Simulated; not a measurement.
# CH5NOSi: a reaction over two bond lengths, part 2 of 2

A grid of calculations on CH₅NOSi, to see where the energy is lowest and how it rises around there.

RKS PBE0-D4/def2-SVP. The steps go on from the part before.

### Step 4. Grid point (1.148 Å, 1.781 Å)

input.yaml

```yaml
crystal:
  periodic: [false, false, false]
  atoms:
    - { symbol: H, position_ang: [-1.083486, 0.821985, -1.910276] }
    - { symbol: "N", position_ang: [-0.158193, -0.647852, -1.516103] }
    - { symbol: C, position_ang: [-0.275686, 0.174591, -0.539727] }
    - { symbol: Si, position_ang: [0.404525, 0.014535, 1.231073] }
    - { symbol: O, position_ang: [-0.963818, 1.254983, -0.853821] }
    - { symbol: H, position_ang: [0.344487, -1.531169, -1.438184] }
    - { symbol: H, position_ang: [1.335895, 1.14649, 1.495704] }
    - { symbol: H, position_ang: [-0.732733, 0.050763, 2.192301] }
    - { symbol: H, position_ang: [1.129008, -1.284227, 1.339034] }
basis:
  gaussian: { orbitals: def2-SVP }
hamiltonian:
  xc: pbe0
  dispersion: d4
output:
  forces: true
relax:
  f_tol: 0.02
  max_steps: 50
  escape_saddle: false
  constraints: [{ distance: [0, 4] }, { distance: [0, 1] }]
scf:
  lower_state_search: "off"
```

Run with:

```console
$ dft run input.yaml --threads 1 --pin off --max-ram 2560MiB --backend cpu --events-out ev --progress --plain --runs-dir out
```

What it wrote:

```text
Warning: RAYON_NUM_THREADS=1 ignored (pool sized by the plan → 1); use --threads N
The last accepted step is kept in <dir> (removed where the run ends without a failure and the disk answers)
Engine: dft, aarch64-unknown-linux-gnu
Functional definition: PBE0
  parameter a = 0.25
  parameter kappa = 0.804
  parameter beta = 0.06672455060314922
  exchange = (1 - a)*pbe_x(kappa = kappa, mu = beta*pi^2/3) + a*exact_x
  correlation = pbe_c(beta = beta)
these checks for a lower state are left out or cut short: stability, starts, cluster_reference, orbital_swaps, neighbouring_geometries, increment
922 factors; integrals over basis functions are off by at most 3.4e-4 eV
mean field evaluation 1: about -12512.7402 eV, gradient 4.7e1 eV
mean field evaluation 2: about -12507.6466 eV, gradient 6.6e1 eV
mean field evaluation 4: about -12517.2648 eV, gradient 4.3e0 eV
mean field evaluation 8: about -12517.3257 eV, gradient 3.4e-1 eV
mean field evaluation 16: about -12517.3259 eV, gradient 1.6e-5 eV
mean field -12517.32593421 eV, -460.0032435339 hartree, gradient 2.3e-6 eV, S^2 0.000000; 0 other end points of the search recorded, 0 dependent functions left out
the calculation of the forces begins
reference -12517.32595875 eV, -460.0032444358 hartree; 20, 20 occupied and 65, 65 virtual orbitals, 922 factors
relax step   1: F+E_penalty+E_count = -12517.45881199 eV  Δ(F+E_penalty+E_count) = +0.000e0 eV  max|allowed force component| = 9.269e-1 eV/Å  Δτ_max = 0.0000 Å  (15 SCF iters, accepted)
  distance H 0 - O 4 held at 1.148000 Å   reaction = +3.4834e0 eV/Å
  distance H 0 - N 1 held at 1.781000 Å   reaction = -3.4922e-1 eV/Å
these checks for a lower state are left out or cut short: stability, starts, cluster_reference, orbital_swaps, neighbouring_geometries, increment
922 factors; integrals over basis functions are off by at most 3.3e-4 eV
mean field -12517.34951221 eV, -460.0041100095 hartree, gradient 1.5e-6 eV, S^2 0.000000; 0 other end points of the search recorded, 0 dependent functions left out
the calculation of the forces begins
reference -12517.34953676 eV, -460.0041109115 hartree; 20, 20 occupied and 65, 65 virtual orbitals, 922 factors
relax step   2: F+E_penalty+E_count = -12517.48244332 eV  Δ(F+E_penalty+E_count) = -2.363e-2 eV  max|allowed force component| = 3.893e-1 eV/Å  Δτ_max = 0.0307 Å  (22 SCF iters, accepted)
  distance H 0 - O 4 held at 1.148000 Å   reaction = +3.5199e0 eV/Å
  distance H 0 - N 1 held at 1.781000 Å   reaction = -5.6364e-1 eV/Å
these checks for a lower state are left out or cut short: stability, starts, cluster_reference, orbital_swaps, neighbouring_geometries, increment
922 factors; integrals over basis functions are off by at most 3.4e-4 eV
mean field evaluation 32: about -12517.3648 eV, gradient 1.7e-6 eV
mean field -12517.36475728 eV, -460.0046702554 hartree, gradient 1.7e-6 eV, S^2 0.000000; 0 other end points of the search recorded, 0 dependent functions left out
the calculation of the forces begins
reference -12517.36478177 eV, -460.0046711553 hartree; 20, 20 occupied and 65, 65 virtual orbitals, 922 factors
relax step   3: F+E_penalty+E_count = -12517.49779094 eV  Δ(F+E_penalty+E_count) = -1.535e-2 eV  max|allowed force component| = 1.255e-1 eV/Å  Δτ_max = 0.0595 Å  (21 SCF iters, accepted)
  distance H 0 - O 4 held at 1.148000 Å   reaction = +3.6265e0 eV/Å
  distance H 0 - N 1 held at 1.781000 Å   reaction = -8.3855e-1 eV/Å
these checks for a lower state are left out or cut short: stability, starts, cluster_reference, orbital_swaps, neighbouring_geometries, increment
922 factors; integrals over basis functions are off by at most 3.4e-4 eV
mean field -12517.36511483 eV, -460.0046833950 hartree, gradient 1.4e-6 eV, S^2 0.000000; 0 other end points of the search recorded, 0 dependent functions left out
the calculation of the forces begins
reference -12517.36513935 eV, -460.0046842963 hartree; 20, 20 occupied and 65, 65 virtual orbitals, 922 factors
relax step   4: F+E_penalty+E_count = -12517.49807578 eV  Δ(F+E_penalty+E_count) = -2.848e-4 eV  max|allowed force component| = 4.121e-2 eV/Å  Δτ_max = 0.0108 Å  (16 SCF iters, accepted)
  distance H 0 - O 4 held at 1.148000 Å   reaction = +3.6012e0 eV/Å
  distance H 0 - N 1 held at 1.781000 Å   reaction = -7.9188e-1 eV/Å
these checks for a lower state are left out or cut short: stability, starts, cluster_reference, orbital_swaps, neighbouring_geometries, increment
922 factors; integrals over basis functions are off by at most 3.4e-4 eV
mean field -12517.36524820 eV, -460.0046882964 hartree, gradient 1.1e-6 eV, S^2 0.000000; 0 other end points of the search recorded, 0 dependent functions left out
the calculation of the forces begins
reference -12517.36527271 eV, -460.0046891973 hartree; 20, 20 occupied and 65, 65 virtual orbitals, 922 factors
relax step   5: F+E_penalty+E_count = -12517.49824382 eV  Δ(F+E_penalty+E_count) = -1.680e-4 eV  max|allowed force component| = 7.559e-3 eV/Å  Δτ_max = 0.0056 Å  (15 SCF iters, accepted)
  distance H 0 - O 4 held at 1.148000 Å   reaction = +3.6100e0 eV/Å
  distance H 0 - N 1 held at 1.781000 Å   reaction = -7.9120e-1 eV/Å
Total energy: -12517.49826833 eV, -460.0095766961 hartree
Atom 0 at    -1.089620     0.836591    -1.908428 Å, force     0.008993     1.959426     3.175817 eV/Å
Atom 1 at    -0.170680    -0.645042    -1.544736 Å, force     0.406173    -0.656853     0.158856 eV/Å
Atom 2 at    -0.269218     0.153648    -0.555255 Å, force     0.001313     0.000018     0.004273 eV/Å
Atom 3 at     0.405116     0.008022     1.221646 Å, force     0.002203     0.000760     0.007559 eV/Å
Atom 4 at    -0.956353     1.250031    -0.845784 Å, force    -0.419123    -1.301633    -3.344885 eV/Å
Atom 5 at     0.350706    -1.503276    -1.366148 Å, force     0.000003     0.000720     0.001229 eV/Å
Atom 6 at     1.332573     1.144104     1.485353 Å, force     0.000967    -0.000790    -0.001301 eV/Å
Atom 7 at    -0.734702     0.045462     2.180666 Å, force    -0.000503    -0.001823    -0.001047 eV/Å
Atom 8 at     1.132177    -1.289441     1.332688 Å, force    -0.000028     0.000175    -0.000501 eV/Å
Dipole moment:     0.185706    -0.228412     0.187448 e Å
Checks for a lower state left out: stability, starts, cluster_reference, orbital_swaps, neighbouring_geometries, increment
```

Wall time 14 s (1 thread of Arm Neoverse V1, shared host); peak memory 0.14 GiB.

Relaxation path:

```csv
step,energy from step 1 (eV),largest force component (eV/Å)
1,0.0000,0.9269
2,-0.0236,0.3893
3,-0.0390,0.1255
4,-0.0393,0.0412
5,-0.0394,0.0076
```

Close pairs (by a distance rule), those that changed most:

```csv
bond,before (Å),after (Å),change (Å)
C3–O5,1.319,1.326,+0.007
N2–C3,1.282,1.275,-0.007
C3–Si4,1.904,1.906,+0.002
N2–H6,1.019,1.020,+0.001
Si4–H8,1.490,1.490,+0.001
Si4–H7,1.490,1.490,+0.001
Si4–H9,1.491,1.491,+0.000
H1–O5,1.148,1.148,+0.000
```

Energy on the map's scale: −0.61 eV.

### Step 5. Point (1.148 Å, 2.718 Å)

input.yaml

```yaml
crystal:
  periodic: [false, false, false]
  atoms:
    - { symbol: H, position_ang: [-1.397119, 1.434479, -1.870912] }
    - { symbol: "N", position_ang: [-0.028479, -0.884141, -1.49896] }
    - { symbol: C, position_ang: [-0.239593, 0.038382, -0.652766] }
    - { symbol: Si, position_ang: [0.388676, -0.001382, 1.156549] }
    - { symbol: O, position_ang: [-0.919791, 1.177356, -0.859008] }
    - { symbol: H, position_ang: [0.511609, -1.680533, -1.162195] }
    - { symbol: H, position_ang: [1.301978, 1.146247, 1.425651] }
    - { symbol: H, position_ang: [-0.752317, 0.050585, 2.115168] }
    - { symbol: H, position_ang: [1.135037, -1.280897, 1.346474] }
basis:
  gaussian: { orbitals: def2-SVP }
hamiltonian:
  xc: pbe0
  dispersion: d4
output:
  forces: true
relax:
  f_tol: 0.02
  max_steps: 50
  escape_saddle: false
  constraints: [{ distance: [0, 4] }, { distance: [0, 1] }]
scf:
  lower_state_search: "off"
```

Run with:

```console
$ dft run input.yaml --threads 1 --pin off --max-ram 2560MiB --backend cpu --events-out ev --progress --plain --runs-dir out
```

What it wrote:

```text
Warning: RAYON_NUM_THREADS=1 ignored (pool sized by the plan → 1); use --threads N
The last accepted step is kept in <dir> (removed where the run ends without a failure and the disk answers)
Engine: dft, aarch64-unknown-linux-gnu
Functional definition: PBE0
  parameter a = 0.25
  parameter kappa = 0.804
  parameter beta = 0.06672455060314922
  exchange = (1 - a)*pbe_x(kappa = kappa, mu = beta*pi^2/3) + a*exact_x
  correlation = pbe_c(beta = beta)
these checks for a lower state are left out or cut short: stability, starts, cluster_reference, orbital_swaps, neighbouring_geometries, increment
921 factors; integrals over basis functions are off by at most 3.2e-4 eV
mean field evaluation 1: about -12512.2599 eV, gradient 4.9e1 eV
mean field evaluation 2: about -12505.7491 eV, gradient 7.1e1 eV
mean field evaluation 4: about -12517.1891 eV, gradient 5.1e0 eV
mean field evaluation 8: about -12517.2611 eV, gradient 1.0e-1 eV
mean field evaluation 16: about -12517.2611 eV, gradient 2.5e-6 eV
mean field -12517.26111114 eV, -460.0008613300 hartree, gradient 2.5e-6 eV, S^2 0.000000; 0 other end points of the search recorded, 0 dependent functions left out
the calculation of the forces begins
reference -12517.26113695 eV, -460.0008622786 hartree; 20, 20 occupied and 65, 65 virtual orbitals, 921 factors
relax step   1: F+E_penalty+E_count = -12517.39400403 eV  Δ(F+E_penalty+E_count) = +0.000e0 eV  max|allowed force component| = 5.722e-1 eV/Å  Δτ_max = 0.0000 Å  (14 SCF iters, accepted)
  distance H 0 - O 4 held at 1.148000 Å   reaction = +4.3267e0 eV/Å
  distance H 0 - N 1 held at 2.718000 Å   reaction = +1.0707e0 eV/Å
these checks for a lower state are left out or cut short: stability, starts, cluster_reference, orbital_swaps, neighbouring_geometries, increment
921 factors; integrals over basis functions are off by at most 3.2e-4 eV
mean field -12517.27978344 eV, -460.0015475245 hartree, gradient 1.9e-6 eV, S^2 0.000000; 0 other end points of the search recorded, 0 dependent functions left out
the calculation of the forces begins
reference -12517.27980910 eV, -460.0015484673 hartree; 20, 20 occupied and 65, 65 virtual orbitals, 921 factors
relax step   2: F+E_penalty+E_count = -12517.41287584 eV  Δ(F+E_penalty+E_count) = -1.887e-2 eV  max|allowed force component| = 3.216e-1 eV/Å  Δτ_max = 0.0225 Å  (21 SCF iters, accepted)
  distance H 0 - O 4 held at 1.148000 Å   reaction = +4.3787e0 eV/Å
  distance H 0 - N 1 held at 2.718000 Å   reaction = +1.0683e0 eV/Å
these checks for a lower state are left out or cut short: stability, starts, cluster_reference, orbital_swaps, neighbouring_geometries, increment
921 factors; integrals over basis functions are off by at most 3.2e-4 eV
mean field -12517.29014565 eV, -460.0019283286 hartree, gradient 2.2e-6 eV, S^2 0.000000; 0 other end points of the search recorded, 0 dependent functions left out
the calculation of the forces begins
reference -12517.29017123 eV, -460.0019292686 hartree; 20, 20 occupied and 65, 65 virtual orbitals, 921 factors
relax step   3: F+E_penalty+E_count = -12517.42324322 eV  Δ(F+E_penalty+E_count) = -1.037e-2 eV  max|allowed force component| = 1.420e-1 eV/Å  Δτ_max = 0.0269 Å  (21 SCF iters, accepted)
  distance H 0 - O 4 held at 1.148000 Å   reaction = +4.4138e0 eV/Å
  distance H 0 - N 1 held at 2.718000 Å   reaction = +9.7558e-1 eV/Å
these checks for a lower state are left out or cut short: stability, starts, cluster_reference, orbital_swaps, neighbouring_geometries, increment
921 factors; integrals over basis functions are off by at most 3.1e-4 eV
mean field evaluation 32: about -12517.2633 eV, gradient 4.5e-1 eV
mean field -12517.29054663 eV, -460.0019430644 hartree, gradient 2.8e-6 eV, S^2 0.000000; 0 other end points of the search recorded, 0 dependent functions left out
the calculation of the forces begins
reference -12517.29057220 eV, -460.0019440042 hartree; 20, 20 occupied and 65, 65 virtual orbitals, 921 factors
relax step   4: F+E_penalty+E_count = -12517.42366348 eV  Δ(F+E_penalty+E_count) = -4.203e-4 eV  max|allowed force component| = 3.100e-2 eV/Å  Δτ_max = 0.0055 Å  (14 SCF iters, accepted)
  distance H 0 - O 4 held at 1.148000 Å   reaction = +4.4140e0 eV/Å
  distance H 0 - N 1 held at 2.718000 Å   reaction = +9.7984e-1 eV/Å
these checks for a lower state are left out or cut short: stability, starts, cluster_reference, orbital_swaps, neighbouring_geometries, increment
921 factors; integrals over basis functions are off by at most 3.1e-4 eV
mean field -12517.29061207 eV, -460.0019454693 hartree, gradient 1.8e-6 eV, S^2 0.000000; 0 other end points of the search recorded, 0 dependent functions left out
the calculation of the forces begins
reference -12517.29063765 eV, -460.0019464094 hartree; 20, 20 occupied and 65, 65 virtual orbitals, 921 factors
relax step   5: F+E_penalty+E_count = -12517.42371121 eV  Δ(F+E_penalty+E_count) = -4.773e-5 eV  max|allowed force component| = 1.163e-2 eV/Å  Δτ_max = 0.0038 Å  (14 SCF iters, accepted)
  distance H 0 - O 4 held at 1.148000 Å   reaction = +4.4135e0 eV/Å
  distance H 0 - N 1 held at 2.718000 Å   reaction = +9.8905e-1 eV/Å
Total energy: -12517.42373679 eV, -460.0068377126 hartree
Atom 0 at    -1.385496     1.442301    -1.824342 Å, force     2.347045    -1.890086     3.971731 eV/Å
Atom 1 at    -0.033969    -0.898172    -1.536096 Å, force    -0.488598     0.857706    -0.097538 eV/Å
Atom 2 at    -0.227983     0.009087    -0.667236 Å, force    -0.006523    -0.011633    -0.002221 eV/Å
Atom 3 at     0.386897    -0.002592     1.149704 Å, force     0.003552    -0.000184    -0.003910 eV/Å
Atom 4 at    -0.902660     1.171485    -0.818642 Å, force    -1.854727     1.043759    -3.867233 eV/Å
Atom 5 at     0.509763    -1.663414    -1.138907 Å, force    -0.000004    -0.000340    -0.000416 eV/Å
Atom 6 at     1.288777     1.159980     1.392437 Å, force     0.000111     0.000629     0.000468 eV/Å
Atom 7 at    -0.773030     0.059234     2.084926 Å, force    -0.001326     0.000107    -0.002025 eV/Å
Atom 8 at     1.137703    -1.277812     1.358158 Å, force     0.000469     0.000043     0.001143 eV/Å
Dipole moment:    -0.012612     0.071552     0.077269 e Å
Checks for a lower state left out: stability, starts, cluster_reference, orbital_swaps, neighbouring_geometries, increment
```

Wall time 13 s (1 thread of Arm Neoverse V1, shared host); peak memory 0.14 GiB.

The steps of the relaxation:

```csv
step,energy from step 1 (eV),largest force component (eV/Å)
1,0.0000,0.5722
2,-0.0189,0.3216
3,-0.0292,0.1420
4,-0.0297,0.0310
5,-0.0297,0.0116
```

Distances of close pairs at the start and the end, largest changes first:

```csv
bond,before (Å),after (Å),change (Å)
C3–O5,1.343,1.353,+0.010
C3–Si4,1.916,1.918,+0.002
N2–C3,1.270,1.271,+0.002
Si4–H9,1.493,1.494,+0.001
N2–H6,1.019,1.019,-0.000
Si4–H8,1.491,1.491,+0.000
Si4–H7,1.491,1.491,+0.000
H1–O5,1.148,1.148,+0.000
```

On the map this point reads −0.54 eV.

### Step 6. Energy over the grid

100 points were computed. Energies in eV, from a guessed transition structure relaxed with its forming and breaking bonds held:

| distance H1–N2 (bond that breaks) (Å) ↓, distance H1–O5 (bond that forms) (Å) → | 0.873 | 0.988 | 1.148 | 1.329 | 1.526 | 1.736 | 1.957 | 2.188 | 2.427 | 2.673 |
| --- | --- | --- | --- | --- | --- | --- | --- | --- | --- | --- |
| 2.718 | −0.64 | −0.99 | −0.54 | 0.36 | 1.34 | 2.18 | 2.84 | 3.32 | 3.66 | 3.88 |
| 2.472 | −0.90 | −1.21 | −0.72 | 0.22 | 1.22 | 2.06 | 2.70 | 3.13 | 3.42 | 3.60 |
| 2.233 | −0.97 | −1.28 | −0.78 | 0.15 | 1.12 | 1.92 | 2.48 | 2.85 | 3.06 | 3.16 |
| 2.002 | −0.86 | −1.19 | −0.74 | 0.13 | 1.01 | 1.70 | 2.14 | 2.40 | 2.50 | 2.53 |
| 1.781 | −0.55 | −0.95 | −0.61 | 0.11 | 0.83 | 1.33 | 1.61 | 1.71 | 1.71 | 1.70 |
| 1.571 | 0.02 | −0.53 | −0.40 | 0.08 | 0.52 | 0.78 | 0.84 | 0.79 | 0.73 | 0.71 |
| 1.374 | 0.95 | 0.15 | −0.07 | 0.02 | 0.09 | 0.05 | −0.11 | −0.25 | −0.34 | −0.36 |
| 1.193 | 2.43 | 1.22 | 0.46 | 0.04 | −0.32 | −0.65 | −0.98 | −1.19 | −1.31 | −1.33 |
| 1.033 | 4.66 | 2.87 | 1.42 | 0.40 | −0.38 | −0.97 | −1.41 | −1.69 | −1.82 | −1.80 |
| 0.918 | 7.28 | 4.88 | 2.77 | 1.25 | 0.17 | −0.60 | −1.12 | −1.44 | −1.57 | −1.51 |

The dipole moment (D) at each point:

```
distance H1–N2 (bond that breaks) (Å) ↓, distance H1–O5 (bond that forms) (Å) →  0.873  0.988  1.148  1.329  1.526  1.736  1.957  2.188  2.427  2.673
                                                                          2.718   0.71   0.63   0.51   0.44   0.69   1.28   1.95   2.56   3.01   3.33
                                                                          2.472   0.67   0.55   0.46   0.53   0.87   1.42   2.04   2.57   2.95   3.21
                                                                          2.233   0.97   0.86   0.78   0.87   1.17   1.66   2.17   2.60   2.89   3.00
                                                                          2.002   1.42   1.30   1.22   1.28   1.55   1.94   2.35   2.67   2.75   2.84
                                                                          1.781   1.90   1.77   1.68   1.72   1.94   2.26   2.56   2.61   2.72   2.85
                                                                          1.571   2.39   2.25   2.14   2.16   2.33   2.57   2.60   2.69   2.86   3.07
                                                                          1.374   2.85   2.69   2.56   2.55   2.67   2.84   2.72   2.88   3.10   3.35
                                                                          1.193   3.24   3.08   2.92   2.86   2.92   3.03   2.90   3.09   3.35   3.56
                                                                          1.033   3.53   3.35   3.17   3.08   3.10   3.16   3.07   3.29   3.46   3.57
                                                                          0.918   3.69   3.49   3.29   3.20   3.19   3.23   3.21   3.38   3.47   3.55
```


### Step 7. Summary of results

What follows sums up all 2 parts.

```
               quantity                                                                               value
           lowest point                                                        (2.427 Å, 1.033 Å), −1.82 eV
 highest computed point                                        (0.873 Å, 0.918 Å), 9.10 eV above the lowest
      dipole moment (D)  0.44 at (1.329 Å, 2.718 Å) to 3.69 at (0.873 Å, 0.918 Å); 3.46 at the lowest point
time for the whole task                                                     33 min on 1 thread, shared host
```

In words: The lowest computed point is at (2.427 Å, 1.033 Å), −1.82 eV from a guessed transition structure relaxed with its forming and breaking bonds held. A higher local minimum lies near (0.988 Å, 2.233 Å) (0.55 eV above the lowest at that grid point). The highest computed point, (0.873 Å, 0.918 Å), lies 9.10 eV above the lowest. Two valleys reach the map's edge, at (0.988 Å, 2.718 Å) and at (2.673 Å, 1.033 Å). Round the minimum the two coordinates are nearly uncoupled. The reference is spin-restricted, so regions with a bond pulled apart lie too high.
